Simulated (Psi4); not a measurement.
# SiNH3ClO (SMILES [NH][SiH](O)Cl) at UHF/def2-SVP

Aim: the vertical ionisation energy of SiNH3ClO at UHF/def2-SVP, from 2 runs. 

Program for the calculation: Psi4 1.11.

11 further runs of the same task are left out: 9 that didn't finish, 2 set aside as unsound or not needed.

## Step 1: The structure to begin with

SiNH3ClO: 7 atoms, total charge 0, spin state doublet. As SMILES, `[NH][SiH](O)Cl`. Geometry: relaxed at PBE0-D4/def2-TZVP. This is one conformer, not always the lowest.

Bond lengths: N1–Si2 1.738 Å, Si2–O3 1.624 Å, Si2–Cl4 2.056 Å, N1–H5 1.022 Å, Si2–H6 1.475 Å, O3–H7 0.960 Å. Angles: N1–Si2–O3 110.0°, N1–Si2–Cl4 103.5°, O3–Si2–Cl4 112.0°, N1–Si2–H6 116.4°, O3–Si2–H6 106.1°, Cl4–Si2–H6 109.1°, Si2–N1–H5 114.8°, Si2–O3–H7 118.0°.

## Step 2: Energy and gradient at UHF/def2-SVP

job.inp

```
memory 2200 mb

molecule {
  0 2
  N     -0.58562613     2.10043059    -1.66125824
  Si    -0.13965076    -0.21599570     0.62436551
  O      2.76958261    -1.19109438     0.57598852
  Cl    -2.62671931    -3.01203447    -0.41762947
  H     -2.17601963     3.16963763    -1.42919987
  H     -0.65875853     0.52950126     3.25921065
  H      3.53303196    -1.50875734    -1.03783759
  units au
  symmetry c1
}

set basis def2-SVP
set reference uhf
set puream true
set e_convergence 1e-09
set d_convergence 1e-08
set scf_type pk
set maxiter 100

result, w = gradient('scf', return_wfn=True)
```

The run is started by

```
$ psi4 -n 1 job.inp job.out
```

job.out:

```text
[...]
  Running in c1 symmetry.
[...]
  Nuclear repulsion =  216.933065398246697
[...]
  Multiplicity = 2
[...]
  Nalpha       = 25
  Nbeta        = 24
[...]
    Number of basis functions: 79
[...]
   @UHF iter   1:  -879.06958000702298   -7.69573e-01   6.39702e-03 ADIIS/DIIS
[...]
   @UHF iter  19:  -879.22719414487744   -1.59162e-12   4.04332e-09 DIIS
[...]
   @S^2 Observed:                7.572147444E-01
[...]
    Orbital Energies [Eh]
    ---------------------
    Alpha Occupied:
       1A   -104.786356     2A    -68.834939     3A    -20.570157
       4A    -15.595604     5A    -10.551143     6A     -8.025992
       7A     -8.023277     8A     -8.023076     9A     -6.197602
      10A     -4.309809    11A     -4.308616    12A     -4.307725
      13A     -1.346215    14A     -1.157501    15A     -1.092177
      16A     -0.770128    17A     -0.678669    18A     -0.610528
      19A     -0.589523    20A     -0.564585    21A     -0.536103
      22A     -0.496222    23A     -0.484434    24A     -0.464720
      25A     -0.453262
    Alpha Virtual:
[...]
  @UHF Final Energy:  -879.22719414487744
   => Energetics <=
    Nuclear Repulsion Energy =            216.9330653982466970
    One-Electron Energy =               -1647.5304447367238936
    Two-Electron Energy =                 551.3701851935996956
    Total Energy =                       -879.2271941448774442
  UHF NO Occupations:
  HONO-2 :   23  A 1.9993205
  HONO-1 :   24  A 1.9977346
[...]
 Multipole Moments:
 ------------------------------------------------------------------------------------
     Multipole            Electronic (a.u.)      Nuclear  (a.u.)        Total (a.u.)
 ------------------------------------------------------------------------------------
 L = 1.  Multiply by 2.5417464519 to convert [e a0] to [Debye]
 Dipole X            :         -2.3260632            2.2495956           -0.0764676
 Dipole Y            :         -3.0884961            3.5833792            0.4948831
 Dipole Z            :         -0.7668713            0.7165335           -0.0503378
 Magnitude           :                                                    0.5032797
[...]
  -Total Gradient:
     Atom            X                  Y                   Z
    ------   -----------------  -----------------  -----------------
       1        0.008338344639    -0.009644300939    -0.000612265300
       2       -0.000529053069    -0.001683082356    -0.010625365109
       3       -0.009214015874     0.004504553990     0.017193740742
       4        0.003512550331     0.005438964383     0.000764237157
       5       -0.007336971376     0.003759704742     0.002835248292
       6        0.000644900435    -0.000165977179     0.004926538122
       7        0.004584244918    -0.002209862645    -0.014482133906
[...]
```

It took 5.4 s on 1 thread of AMD EPYC 7R43 (Zen 3), shared host; peak memory 0.25 GiB.

## Step 3: The singlet cation: the energy at HF/def2-SVP

calc.py

```python
import psi4

psi4.set_memory(2200000000)
psi4.set_num_threads(1)
psi4.core.set_output_file('clh3nosi.out', False)

m = psi4.geometry("""
1 1
N     -0.309900     1.111500    -0.879100
Si    -0.073900    -0.114300     0.330400
O      1.465600    -0.630300     0.304800
Cl    -1.390000    -1.593900    -0.221000
H     -1.151500     1.677300    -0.756300
H     -0.348600     0.280200     1.724700
H      1.869600    -0.798400    -0.549200
units angstrom
symmetry c1
no_reorient
no_com
""")

psi4.set_options({
    'basis': 'def2-SVP',
    'reference': 'rhf',
    'puream': True,
    'e_convergence': 1e-09,
    'd_convergence': 1e-08,
    'scf_type': 'pk',
})

energy_value, wavefunction = psi4.energy("hf", return_wfn=True)
print('E =', round(energy_value, 9))
for k, v in sorted(psi4.core.scalar_variables().items()):
    print(f'{k:45s} {v:18.10f}')
```

The run is started by

```
$ python calc.py
```

clh3nosi.out:

```text
[...]
  Running in c1 symmetry.
[...]
  Nuclear repulsion =  216.933065285409384
[...]
  Multiplicity = 1
[...]
  Nalpha       = 24
  Nbeta        = 24
[...]
    Number of basis functions: 79
[...]
   @RHF iter   1:  -878.66521656583109   -3.65210e-01   5.94944e-03 ADIIS/DIIS
[...]
   @RHF iter  18:  -878.80232892391996   -7.27596e-12   4.35853e-09 DIIS
[...]
    Orbital Energies [Eh]
    ---------------------
    Doubly Occupied:
       1A   -105.016549     2A    -69.071003     3A    -20.769240
       4A    -16.022416     5A    -10.779142     6A     -8.253342
       7A     -8.250661     8A     -8.250288     9A     -6.436367
      10A     -4.548581    11A     -4.547220    12A     -4.545504
      13A     -1.543852    14A     -1.462734    15A     -1.308581
      16A     -1.038570    17A     -0.948621    18A     -0.880240
      19A     -0.802373    20A     -0.772701    21A     -0.751836
      22A     -0.711377    23A     -0.675659    24A     -0.671140
[...]
  @RHF Final Energy:  -878.80232892391996
   => Energetics <=
    Nuclear Repulsion Energy =            216.9330652854093842
    One-Electron Energy =               -1635.3547899898605920
    Two-Electron Energy =                 539.6193957805312493
    Total Energy =                       -878.8023289239199585
[...]
 Multipole Moments:
 ------------------------------------------------------------------------------------
     Multipole            Electronic (a.u.)      Nuclear  (a.u.)        Total (a.u.)
 ------------------------------------------------------------------------------------
 L = 1.  Multiply by 2.5417464519 to convert [e a0] to [Debye]
 Dipole X            :         26.9121556          -27.8538072           -0.9416516
 Dipole Y            :         48.2109455          -46.8638851            1.3470604
 Dipole Z            :          3.7131006           -4.5873102           -0.8742095
 Magnitude           :                                                    1.8615912
[...]
```

On the terminal:

```text
E = -878.802328924
CURRENT ENERGY                                   -878.8023289239
CURRENT REFERENCE ENERGY                         -878.8023289239
DD SOLVATION ENERGY                                 0.0000000000
HF KINETIC ENERGY                                 878.4791649935
HF POTENTIAL ENERGY                             -1757.2814939174
HF TOTAL ENERGY                                  -878.8023289239
HF VIRIAL RATIO                                     2.0003678675
NUCLEAR REPULSION ENERGY                          216.9330652854
ONE-ELECTRON ENERGY                             -1635.3547899899
PCM POLARIZATION ENERGY                             0.0000000000
PE ENERGY                                           0.0000000000
SCF ITERATION ENERGY                             -878.8023289239
SCF ITERATIONS                                     18.0000000000
SCF TOTAL ENERGY                                 -878.8023289239
TWO-ELECTRON ENERGY                               539.6193957805
```

Run time: 2.9 s. Hardware: 1 thread of AMD EPYC 7R43 (Zen 3), shared host; peak memory 0.25 GiB.

## Step 4: Results

Level: UHF/def2-SVP.

| quantity | value |
| --- | --- |
| doublet SiNH3ClO: total energy | -879.22719 Eh |
| doublet SiNH3ClO: dipole moment | 1.28 D |
| doublet SiNH3ClO: HOMO energy (highest over α and β) | -11.76 eV |
| doublet SiNH3ClO: LUMO energy (lowest over α and β) | 1.90 eV |
| doublet SiNH3ClO: ⟨S²⟩ | 0.757 |
| doublet SiNH3ClO: largest force on an atom | 1.029 eV/Å |
| singlet cation: total energy | -878.80233 Eh |
| singlet cation: HOMO energy | -18.26 eV |
| singlet cation: LUMO energy | -9.33 eV |
| singlet cation: HOMO–LUMO gap | 8.93 eV |
| vertical ionisation energy (to the singlet cation) | 11.561 eV |

What this shows: The vertical ionisation energy comes to 11.56 eV (1115 kJ/mol). The largest force (doublet SiNH3ClO) is 1.03 eV/Å: the shape isn't a stationary point for this species at this level. Only the singlet of the ionised species was computed; a triplet could lie lower.
